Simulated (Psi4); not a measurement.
**GeNH4Cl (SMILES [NH2][GeH2][Cl]): MP3/cc-pVDZ**

What is the energy change on altering one bond length of GeNH4Cl at MP3/cc-pVDZ? 

The results are computed with Psi4 1.11.

4 further runs of the same task are left out: 3 that didn't finish, 1 set aside as unsound or not needed.

### Step 1. Starting point

GeNH4Cl has 7 atoms, charge 0, and is taken as a singlet. As SMILES, `[NH2][GeH2][Cl]`. The shape is that of a PBE0-D4/def2-TZVP optimisation. This is one conformer, not always the lowest.

Bond lengths: N1–Ge2 1.818 Å, Ge2–Cl3 2.176 Å, N1–H4 1.010 Å, N1–H5 1.010 Å, Ge2–H6 1.530 Å, Ge2–H7 1.530 Å. Angles: N1–Ge2–Cl3 112.8°, N1–Ge2–H6 108.7°, N1–Ge2–H7 108.7°, Cl3–Ge2–H6 105.8°, Cl3–Ge2–H7 105.8°, Ge2–N1–H4 115.0°, Ge2–N1–H5 115.0°, H6–Ge2–H7 115.1°, H4–N1–H5 109.1°.

### Step 2. A single-point energy at MP3/cc-pVDZ

job.json

```json
{
  "schema_name": "qcschema_input",
  "schema_version": 1,
  "molecule": {
    "schema_name": "qcschema_molecule",
    "schema_version": 2,
    "symbols": ["N", "Ge", "Cl", "H", "H", "H", "H"],
    "geometry": [-1.49836384, 0.97415382, -1.36570507, 1.09585218, 0.0062361, 0.66745127, 0.74549696, -3.8826313, 1.95492168, -3.21423517, 0.99550772, -0.52836742, -1.62308577, 0.02777897, -3.01921543, 1.05692382, 1.63442413, 3.05606509, 3.55306306, 0.11584021, -0.85151059],
    "molecular_charge": 0,
    "molecular_multiplicity": 1,
    "fix_symmetry": "c1",
    "fix_com": true,
    "fix_orientation": true
  },
  "driver": "energy",
  "model": {
    "method": "mp3",
    "basis": "cc-pVDZ"
  },
  "keywords": {
    "reference": "rhf",
    "puream": true,
    "e_convergence": 1e-09,
    "d_convergence": 1e-08,
    "scf_type": "pk",
    "num_frozen_docc": 15,
    "mp_type": "conv"
  }
}
```

The run is started by

```bash
$ psi4 --qcschema job.json -n 1 --memory 1600MB
```

stdout:

```text
[...]
  Running in c1 symmetry.
[...]
  Nuclear repulsion =  274.823479614782059
[...]
  Multiplicity = 1
[...]
  Nalpha       = 30
  Nbeta        = 30
[...]
    Number of basis functions: 79
[...]
   @RHF iter   1: -2591.12254821703573   -3.91354e+00   1.35872e-02 ADIIS/DIIS
[...]
   @RHF iter  12: -2591.67494757345867   -2.72848e-12   2.66562e-09 DIIS
[...]
    Orbital Energies [Eh]
    ---------------------
    Doubly Occupied:
       1A   -405.329035     2A   -104.805436     3A    -52.229738
       4A    -46.319311     5A    -46.318339     6A    -46.318331
       7A    -15.562039     8A    -10.533300     9A     -8.000310
      10A     -7.997868    11A     -7.997834    12A     -7.250679
      13A     -5.227426    14A     -5.224910    15A     -5.224312
      16A     -1.697113    17A     -1.695902    18A     -1.692349
      19A     -1.688956    20A     -1.688859    21A     -1.143394
      22A     -1.067685    23A     -0.731752    24A     -0.662410
      25A     -0.549785    26A     -0.511759    27A     -0.509508
      28A     -0.450104    29A     -0.435081    30A     -0.416412
[...]
  @RHF Final Energy: -2591.67494757345867
   => Energetics <=
    Nuclear Repulsion Energy =            274.8234796147820589
    One-Electron Energy =               -4154.4369814191604746
    Two-Electron Energy =                1287.9385542309194079
    Total Energy =                      -2591.6749475734586667
[...]
 Multipole Moments:
 ------------------------------------------------------------------------------------
     Multipole            Electronic (a.u.)      Nuclear  (a.u.)        Total (a.u.)
 ------------------------------------------------------------------------------------
 L = 1.  Multiply by 2.5417464519 to convert [e a0] to [Debye]
 Dipole X            :        -37.2732405           37.0248371           -0.2484033
 Dipole Y            :         56.8044648          -56.2125491            0.5919157
 Dipole Z            :        -44.0779635           43.6891454           -0.3888181
 Magnitude           :                                                    0.7504985
[...]
	SCS-MP2 Total Energy (a.u.)        : -2592.09363795128957
	SOS-MP2 Total Energy (a.u.)        : -2592.09045419691074
[...]
	SOS-PI-MP2 Total Energy (a.u.)     : -2592.12241624486842
[...]
	MP2 Total Energy (a.u.)            : -2592.10000546004858
[...]
	SCS-MP3 Total Energy (a.u.)        : -2592.10145472563545
[...]
	MP3 Total Energy (a.u.)            : -2592.13127255743166
[...]
```

The result, in JSON:

```text
{
 "driver": "energy",
 "model": {
  "method": "mp3",
  "basis": "cc-pVDZ"
 },
 "success": true,
 "return_result": -2592.1312725574317,
 "properties": {
  "calcinfo_nbasis": 79,
  "calcinfo_nmo": 79,
  "calcinfo_nalpha": 30,
  "calcinfo_nbeta": 30,
  "calcinfo_natom": 7,
  "nuclear_repulsion_energy": 274.82347961478206,
  "return_energy": -2592.1312725574317,
  "scf_one_electron_energy": -4154.4369814191605,
  "scf_two_electron_energy": 1287.9385542309194,
  "scf_dipole_moment": [-0.24840333285413863, 0.5919156852283436, -0.3888181250320386],
  "scf_total_energy": -2591.6749475734587,
  "scf_iterations": 12,
  "mp2_same_spin_correlation_energy": -0.10543740701139187,
  "mp2_opposite_spin_correlation_energy": -0.3196204795783948,
  "mp2_singles_energy": 0.0,
  "mp2_doubles_energy": -0.4250578865897867,
  "mp2_correlation_energy": -0.4250578865899115,
  "mp2_total_energy": -2592.1000054600486
 }
}
```

Wall time 33 s (1 thread of Intel Xeon Platinum 8488C (Sapphire Rapids), shared host); peak memory 0.46 GiB.

### Step 3. The distorted shape at the same level

input.inp

```
memory 1600 MB

molecule mol {
  0 1
  N     -1.443071     0.486499    -0.320787
  Ge    -0.070271    -0.025701     0.755113
  Cl    -0.255671    -2.083601     1.436413
  H     -2.351071     0.497799     0.122313
  H     -1.509071    -0.014301    -1.195787
  H     -0.090871     0.835899     2.019113
  H      1.880200     0.061300    -0.450600
  units angstrom
  symmetry c1
  no_reorient
  no_com
}

set globals {
  basis           cc-pVDZ
  puream          true
  e_convergence   1e-09
  d_convergence   1e-08
  scf_type        pk
  num_frozen_docc 15
  mp_type         conv
}

E, wfn = energy("mp3", return_wfn=True)
print_variables()
```

The run is started by

```bash
$ psi4 -i input.inp -o input.out -n 1
```

input.out:

```text
[...]
  Running in c1 symmetry.
[...]
  Nuclear repulsion =  270.292811220278111
[...]
  Multiplicity = 1
[...]
  Nalpha       = 30
  Nbeta        = 30
[...]
    Number of basis functions: 79
[...]
   @RHF iter   1: -2590.90831769287979   -4.02684e+00   1.38437e-02 ADIIS/DIIS
[...]
   @RHF iter  12: -2591.59009596251053   -9.09495e-13   3.84582e-09 DIIS
[...]
    Orbital Energies [Eh]
    ---------------------
    Doubly Occupied:
       1A   -405.366256     2A   -104.820717     3A    -52.264483
       4A    -46.354325     5A    -46.353617     6A    -46.352947
       7A    -15.576068     8A    -10.548212     9A     -8.015219
      10A     -8.012655    11A     -8.012628    12A     -7.282002
      13A     -5.258092    14A     -5.256211    15A     -5.255274
      16A     -1.727179    17A     -1.725480    18A     -1.722838
      19A     -1.720502    20A     -1.719412    21A     -1.155741
      22A     -1.080080    23A     -0.721423    24A     -0.671746
      25A     -0.559316    26A     -0.522941    27A     -0.478729
      28A     -0.457640    29A     -0.428635    30A     -0.381237
[...]
  @RHF Final Energy: -2591.59009596251053
   => Energetics <=
    Nuclear Repulsion Energy =            270.2928112202781108
    One-Electron Energy =               -4144.1626056124750903
    Two-Electron Energy =                1282.2796984296865048
    Total Energy =                      -2591.5900959625105315
[...]
 Multipole Moments:
 ------------------------------------------------------------------------------------
     Multipole            Electronic (a.u.)      Nuclear  (a.u.)        Total (a.u.)
 ------------------------------------------------------------------------------------
 L = 1.  Multiply by 2.5417464519 to convert [e a0] to [Debye]
 Dipole X            :         34.7093993          -35.4652253           -0.7558260
 Dipole Y            :         59.9479712          -59.4459821            0.5019891
 Dipole Z            :        -88.5875621           88.4999695           -0.0875926
 Magnitude           :                                                    0.9115582
[...]
	SCS-MP2 Total Energy (a.u.)        : -2592.01522052682321
	SOS-MP2 Total Energy (a.u.)        : -2592.01259298044852
[...]
	SOS-PI-MP2 Total Energy (a.u.)     : -2592.04509275105875
[...]
	MP2 Total Energy (a.u.)            : -2592.02047561957306
[...]
	SCS-MP3 Total Energy (a.u.)        : -2592.02355927679218
[...]
	MP3 Total Energy (a.u.)            : -2592.05383061944804
[...]
```

It took 36 s on 1 thread of Intel Xeon Platinum 8488C (Sapphire Rapids), shared host; peak memory 0.46 GiB.

### Step 4. Outcome

At MP3/cc-pVDZ, 15 core orbitals frozen:

| quantity | value |
| --- | --- |
| first shape: total energy | -2592.13127 Eh |
| first shape: HOMO energy (Hartree–Fock orbitals) | -11.33 eV |
| first shape: LUMO energy (Hartree–Fock orbitals) | 4.08 eV |
| first shape: HOMO–LUMO gap (Hartree–Fock orbitals) | 15.41 eV |
| first shape: correlation energy (15 core orbitals frozen) | -456.3 mEh |
| distorted shape: total energy | -2592.05383 Eh |
| distorted shape: HOMO energy (Hartree–Fock orbitals) | -10.37 eV |
| distorted shape: LUMO energy (Hartree–Fock orbitals) | 1.44 eV |
| distorted shape: HOMO–LUMO gap (Hartree–Fock orbitals) | 11.81 eV |
| distorted shape: correlation energy (15 core orbitals frozen) | -463.7 mEh |
| energy change with the Ge2–H7 bond stretched from 1.530 to 2.295 Å | 2.107 eV |

In words: With the Ge2–H7 bond stretched from 1.530 to 2.295 Å the energy rises by 2.11 eV (49 kcal/mol). The first shape isn't relaxed at this level, so the change isn't measured from a minimum.
